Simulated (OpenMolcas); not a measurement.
# C2H3Br (vinyl bromide), step by step

We compute a single-point energy (HF/ANO-RCC-MB), then the excited states (CASSCF(10,10)/ANO-RCC-VDZ), then the vertical excitations (CASPT2(10,10)/ANO-RCC-VDZ) of C2H3Br (vinyl bromide). 

The calculation is run with OpenMolcas 26.06.

### Step 1. The structure to begin with

The species is C2H3Br (6 atoms), meant as a singlet with charge 0. As SMILES, `C=CBr`. The coordinates come from a GFN2-xTB relaxation.

Bond lengths: C1–C2 1.316 Å, C2–Br3 1.895 Å, C1–H4 1.077 Å, C1–H5 1.076 Å, C2–H6 1.078 Å. Angles: C1–C2–Br3 122.9°, C1–C2–H6 124.5°, Br3–C2–H6 112.6°, C2–C1–H4 122.3°, C2–C1–H5 120.5°, H4–C1–H5 117.1°.

### Step 2. A single-point energy at HF/ANO-RCC-MB (DKH2) (run 1)

Input file coord.xyz:

```xyz
6

C     -0.549120     0.212970    -0.469300
C      0.418270     0.033260     0.405260
Br     1.200130    -1.660070     0.741920
H     -0.957300    -0.595910    -1.050980
H     -0.964090     1.192420    -0.631760
H      0.852120     0.817330     1.004860
```

Input file step1.input:

```
&gateway
  coord=coord.xyz
  basis=ANO-RCC-MB
  group=NoSym

&seward

&scf
  prorbitals=1 1
```

The run is started by

```bash
$ export MOLCAS_MEM=1860
$ pymolcas step1.input > step1.log
```

Output:

```text
--- Start Module: gateway ---
[...]
--- Stop Module: gateway /rc=_RC_ALL_IS_WELL_ ---
--- Start Module: seward ---
[...]
      Basis functions           31
--- Stop Module: seward /rc=_RC_ALL_IS_WELL_ ---
[...]
--- Start Module: scf ---
[...]
       Convergence after  10 Iterations
[...]
::    Total SCF energy                              -2681.6644921778
[...]
      Total spin, S                                     0.0000000000
[...]
      Total electronic charge=   50.000000
      Total            charge=   -0.000000
[...]
      Dipole Moment (debye):
      Origin of the operator (angstrom)=    0.8690   -1.1953    0.5390
                   X= -6.6709E-01               Y=  1.3050E+00               Z= -3.2308E-01           Total=  1.5008E+00
      Quadrupole Moment (debye*angstrom):
[...]
--- Stop Module: scf /rc=_RC_ALL_IS_WELL_ ---
[...]
```

It took 3.6 s on 1 thread of Arm Neoverse V1, shared host; peak memory 0.41 GiB.

### Step 3. The excited states at CASSCF(10,10)/ANO-RCC-VDZ (DKH2, 3 states averaged) (run 2)

coord.xyz is that of step 2.

Input file step2.input:

```
&GATEWAY
  COORD
  coord.xyz
  BASIS
  ANO-RCC-MB
  GROUP
  NoSym

&SEWARD

&RASSCF
  FILEORB
  $CurrDir/step1.ScfOrb
  SPIN
  1
  NACTEL
  10 0 0
  INACTIVE
  20
  RAS2
  10
  CIROOT
  3 3 1
  ORBLISTING
  Nothing
>>> COPY $Project.RunFile RUNFIL1
>>> COPY $Project.RasOrb INPORB

&GATEWAY
  COORD
  coord.xyz
  BASIS
  ANO-RCC-VDZ
  GROUP
  NoSym

&SEWARD
>>> COPY $Project.RunFile RUNFIL2

&EXPBAS

&RASSCF
  FILEORB
  $Project.ExpOrb
  SPIN
  1
  NACTEL
  10 0 0
  INACTIVE
  20
  RAS2
  10
  CIROOT
  3 3 1
  ORBLISTING
  Nothing
  ORBAPPEAR
  Compact
```

The run is started by

```bash
$ export MOLCAS_MEM=1860
$ pymolcas step2.input > step2.log
```

Output:

```text
--- Start Module: gateway ---
[...]
--- Stop Module: gateway /rc=_RC_ALL_IS_WELL_ ---
[...]
      Basis functions           31
[...]
      Number of active orbitals                 10
[...]
      Spin quantum number                      0.0
[...]
      Active orbitals                           10
[...]
      Number of CSFs                         19404
[...]
      Number of root(s) required                 3
[...]
      Convergence after 23 iterations
[...]
      Natural orbitals and occupation numbers for root  1
      sym 1:   1.980914   1.961622   1.905127   1.998913   1.996427   0.097733   0.038688   0.000712   0.003942   0.015922
      Natural orbitals and occupation numbers for root  2
      sym 1:   1.981176   1.977792   1.893235   1.999471   1.011851   0.105593   1.008006   0.001772   0.003957   0.017146
      Natural orbitals and occupation numbers for root  3
      sym 1:   1.981371   1.996362   1.894806   1.004942   1.999378   0.106148   0.994942   0.001470   0.003995   0.016586
      ************************************************************************************************************************
      *                                                    Final results                                                     *
[...]
::    RASSCF root number  1 Total energy:  -2681.74268124
::    RASSCF root number  2 Total energy:  -2681.48439251
::    RASSCF root number  3 Total energy:  -2681.46318183
[...]
      Basis functions           46
[...]
--- Start Module: expbas ---
[...]
--- Stop Module: expbas /rc=_RC_ALL_IS_WELL_ ---
[...]
      Convergence after 46 iterations
[...]
::    RASSCF root number  1 Total energy:  -2681.84755730
::    RASSCF root number  2 Total energy:  -2681.61223283
::    RASSCF root number  3 Total energy:  -2681.58385114
[...]
      Total electronic charge=   50.000000
      Total            charge=   -0.000000
[...]
```

It took 53 s on 1 thread of Arm Neoverse V1, shared host; peak memory 0.41 GiB.

The roots found:

| excited state | energy (eV) |
| --- | --- |
| 1 | 6.404 |
| 2 | 7.176 |

### Step 4. The vertical excitations at CASPT2(10,10)/ANO-RCC-VDZ (DKH2, ipea shift 0.25 Eh, pt2 variant MS, 3 states averaged) (run 3)

coord.xyz is that of step 3.

Input file step3.input:

```
&GATEWAY
 Coord = coord.xyz
 Basis = ANO-RCC-VDZ
 Group = NoSym

&SEWARD

&RASSCF
 FileOrb = $CurrDir/step2.RasOrb
 Spin = 1
 Nactel = 10 0 0
 Inactive = 20
 Ras2 = 10
 CIRoot = 3 3 1
 OrbListing = Nothing
 OrbAppear = Compact

&CASPT2
 Multistate = all
 Imaginary = 0.2

&RASSI
 NrOfJobIphs = 1 all
 IphNames
 JOBMIX
 EJob
```

The run is started by

```bash
$ export MOLCAS_MEM=1860
$ pymolcas step3.input > step3.log
```

Output:

```text
--- Start Module: gateway ---
[...]
      Basis functions           46
[...]
      Number of active orbitals                 10
[...]
      Spin quantum number                      0.0
[...]
      Active orbitals                           10
[...]
      Number of CSFs                         19404
[...]
      Number of root(s) required                 3
[...]
      Convergence after  7 iterations
[...]
      Natural orbitals and occupation numbers for root  1
      sym 1:   1.979723   1.962400   1.996489   1.999190   1.905775   0.092423   0.038566   0.000609   0.005097   0.019729
      Natural orbitals and occupation numbers for root  2
      sym 1:   1.979349   1.970873   1.906947   1.999832   1.010304   0.088053   1.008318   0.011031   0.003957   0.021335
      Natural orbitals and occupation numbers for root  3
      sym 1:   1.980133   1.988748   1.999098   1.007254   1.900484   0.096329   0.991534   0.010954   0.005094   0.020372
      ************************************************************************************************************************
      *                                                    Final results                                                     *
[...]
::    RASSCF root number  1 Total energy:  -2681.84755771
::    RASSCF root number  2 Total energy:  -2681.61223324
[...]
      Dipole Moment (debye):
      Origin of the operator (angstrom)=    0.8690   -1.1953    0.5390
                   X= -4.2278E-02               Y=  4.4051E-01               Z=  6.1777E-02           Total=  4.4682E-01
      Quadrupole Moment (debye*angstrom):
[...]
::    MS-CASPT2 Root  3     Total energy:  -2681.72569776
[...]
::    RASSI State    1     Total energy:   -2681.98973332267997
::    RASSI State    2     Total energy:   -2681.75551419365274
::    RASSI State    3     Total energy:   -2681.72569775663305
[...]
```

Wall time 41 s (1 thread of Arm Neoverse V1, shared host); peak memory 0.41 GiB.

The roots found:

| excited state | energy (eV) | strength |
| --- | --- | --- |
| 1 | 6.373 | 0.0005 |
| 2 | 7.185 | 0.0002 |

### Step 5. Summary of results

```
                                                                           quantity           value
                                                 run 1, HF/ANO-RCC-MB: total energy  -2681.66449 Eh
                                                run 1, HF/ANO-RCC-MB: dipole moment          1.50 D
                                                  run 1, HF/ANO-RCC-MB: HOMO energy       -10.99 eV
                                                  run 1, HF/ANO-RCC-MB: LUMO energy         4.27 eV
                                                run 1, HF/ANO-RCC-MB: HOMO–LUMO gap        15.26 eV
                  run 2, CASSCF(10,10)/ANO-RCC-VDZ: energy of the lowest of 3 roots  -2681.84756 Eh
                   run 2, CASSCF(10,10)/ANO-RCC-VDZ: dipole moment (CASSCF density)          1.45 D
run 2, CASSCF(10,10)/ANO-RCC-VDZ: lowest excitation energy within this active space         6.40 eV
                  run 3, CASPT2(10,10)/ANO-RCC-VDZ: energy of the lowest of 3 roots  -2681.98973 Eh
                   run 3, CASPT2(10,10)/ANO-RCC-VDZ: dipole moment (CASSCF density)          1.45 D
run 3, CASPT2(10,10)/ANO-RCC-VDZ: lowest excitation energy within this active space         6.37 eV
```

The orbitals (run 2, CASSCF(10,10)/ANO-RCC-VDZ) are averaged over several states, so each root lies above its own optimum (it can stand above Hartree-Fock), and forces and dipoles share that bias. The basis has no diffuse functions, so Rydberg states are missing or pushed up, and the true lowest state may lie lower. 
